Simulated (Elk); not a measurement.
**VAu: a single-point run**

Wanted: a converged single-point run for VAu, and a check of what comes out.

Method: DFT, PBEsol, all-electron APW+lo, Dirac cores, scalar-relativistic bands; ground state, in Elk 11.2.3 (patched build).

## (1) The structure to begin with

It takes space group R-3m (No. 166, trigonal). Conventional cell: a = 2.821 Å, b = 2.821 Å, c = 13.833 Å, α = 90.00°, β = 90.00°, γ = 120.00°. Around V (site symmetry -3m) lie 6 V at 2.82 Å and 6 Au at 2.82 Å. Around Au (site symmetry -3m) lie 6 Au at 2.82 Å and 6 V at 2.82 Å.

Structure file:

```cif
data_structure
_symmetry_space_group_name_H-M 'R-3m:H'
_symmetry_Int_Tables_number 166
_cell_length_a 2.8208
_cell_length_b 2.8208
_cell_length_c 13.8333
_cell_angle_alpha 90.000
_cell_angle_beta 90.000
_cell_angle_gamma 120.000
_cell_volume 95.32
loop_
_atom_site_label
_atom_site_type_symbol
_atom_site_symmetry_multiplicity
_atom_site_Wyckoff_symbol
_atom_site_fract_x
_atom_site_fract_y
_atom_site_fract_z
_atom_site_occupancy
V1 V 3 b 0.66667 0.33333 0.83333 1
Au1 Au 3 a 0.00000 0.00000 0.00000 1
```

## (2) The calculation

Contents of elk.in:

```
tasks
  0

xctype
  22

rgkmax
  high

gmaxvr
  14.0

lmaxapw
  9

lmaxo
  7

lmaxi
  2

nrmtscf
  1.5

lradstp
  4

nempty
  5

epspot
  1e-06

epsengy
  0.0001

maxscl
  50

swidth
  0.002

sppath
  './'

avec
  2.66527164576 1.53879530215 8.71369306783
  -2.66527164576 1.53879530215 8.71369306783
  0.00000000000 -3.07759060427 8.71369306783

atoms
  2
  'V.in'
  1
  0.500000000000 0.500000000000 0.500000000000   0.000 0.000 0.000
  'Au.in'
  1
  0.000000000000 0.000000000000 0.000000000000   0.000 0.000 0.000

ngridk
  12 12 12
```

The run is started by

```
$ OMP_NUM_THREADS=1 elk
```

Output:

```text
┌─────────────────────────────────┐
│ Elk code version 11.2.3 started │
└─────────────────────────────────┘

Error(readinput): error reading from elk.in
Problem occurred in 'rgkmax' block
Check input convention in manual
```

Run time: 0.02 s. Hardware: 1 thread of Arm Neoverse N1, shared host; peak memory 0.05 GiB.

## (3) Diagnosis

The program refused the input before any cycle. The line that matters: «Error(readinput): error reading from elk.in Problem occurred in 'rgkmax' block Check input convention in manual»

A value is not one that its key takes.

As a rule, type the value in the form the key wants.

## (4) Second try

elk.in: that of step 2 with these lines changed.

```diff
@@ -7,3 +7,3 @@
 rgkmax
-  high
+  7.5
 
@@ -37,3 +37,3 @@
 maxscl
-  50
+  150
```

The run is started by

```
$ OMP_NUM_THREADS=1 elk
```

The main lines of its log:

```text
┌─────────────────────────┐
│ Elk code version 11.2.3 │
└─────────────────────────┘

All units are atomic (Hartree, Bohr, etc.)

┌─────────────────────────────────────────────────┐
│ Ground-state run starting from atomic densities │
└─────────────────────────────────────────────────┘

Lattice vectors :
   2.665271646       1.538795302       8.713693068
  -2.665271646       1.538795302       8.713693068
   0.000000000      -3.077590604       8.713693068

Reciprocal lattice vectors :
   1.178713869      0.6805307696      0.2403567679
  -1.178713869      0.6805307696      0.2403567679
  0.2036557040E-16  -1.361061539      0.2403567679

Unit cell volume      :    214.4252077
Brillouin zone volume :    1.156814612

Muffin-tin inner radius fraction :   0.1000000000E-01

Nuclei treated as point charges

Species : 1 (V)
 parameters loaded from : V.in
 name : vanadium
 nuclear charge    :   -23.00000000
 electronic charge :    23.00000000
 atomic mass :    92860.67382
[... 154 lines left out ...]
 exchange                    :     -397.94480638986
 correlation                 :     -6.6179963096676
 electron entropic           :    -0.88739761520936E-03
 total energy                :     -19990.961797695

Density of states at Fermi energy :    67.07402023
 (states/Hartree/unit cell)

Estimated indirect band gap :   0.7258482322E-03
 from k-point 177 to k-point 41
Estimated direct band gap   :   0.6258598733E-02
 at k-point 134

Charges :
 core                        :    58.00000000
 valence                     :    44.00000000
 interstitial                :    3.834641498
 muffin-tins (core leakage)
  species : 1 (V)
   atom 1                    :    20.78256335     ( -0.7330011425E-06)
  species : 2 (Au)
   atom 1                    :    77.38279515     (  0.6074850839E-03)
 total in muffin-tins        :    98.16535850
 total calculated charge     :    101.9989090
 total charge                :    102.0000000
 error                       :   0.1091043432E-02

┌──────────────────────────────┐
│ Self-consistent loop stopped │
└──────────────────────────────┘

Warning : core states of species 2 leak from the muffin-tin :   0.6074850839E-03

Wrote STATE.OUT
```

Wall time 2.1 min (1 thread of Arm Neoverse N1, shared host); peak memory 0.09 GiB.

## (5) Results

| quantity | value |
| --- | --- |
| first try | refused |
| cause | value of the wrong kind |
| second try | converged, 19 SCF cycles |
| total energy | -543981.7780 eV |

The second try converges in 19 SCF cycles.
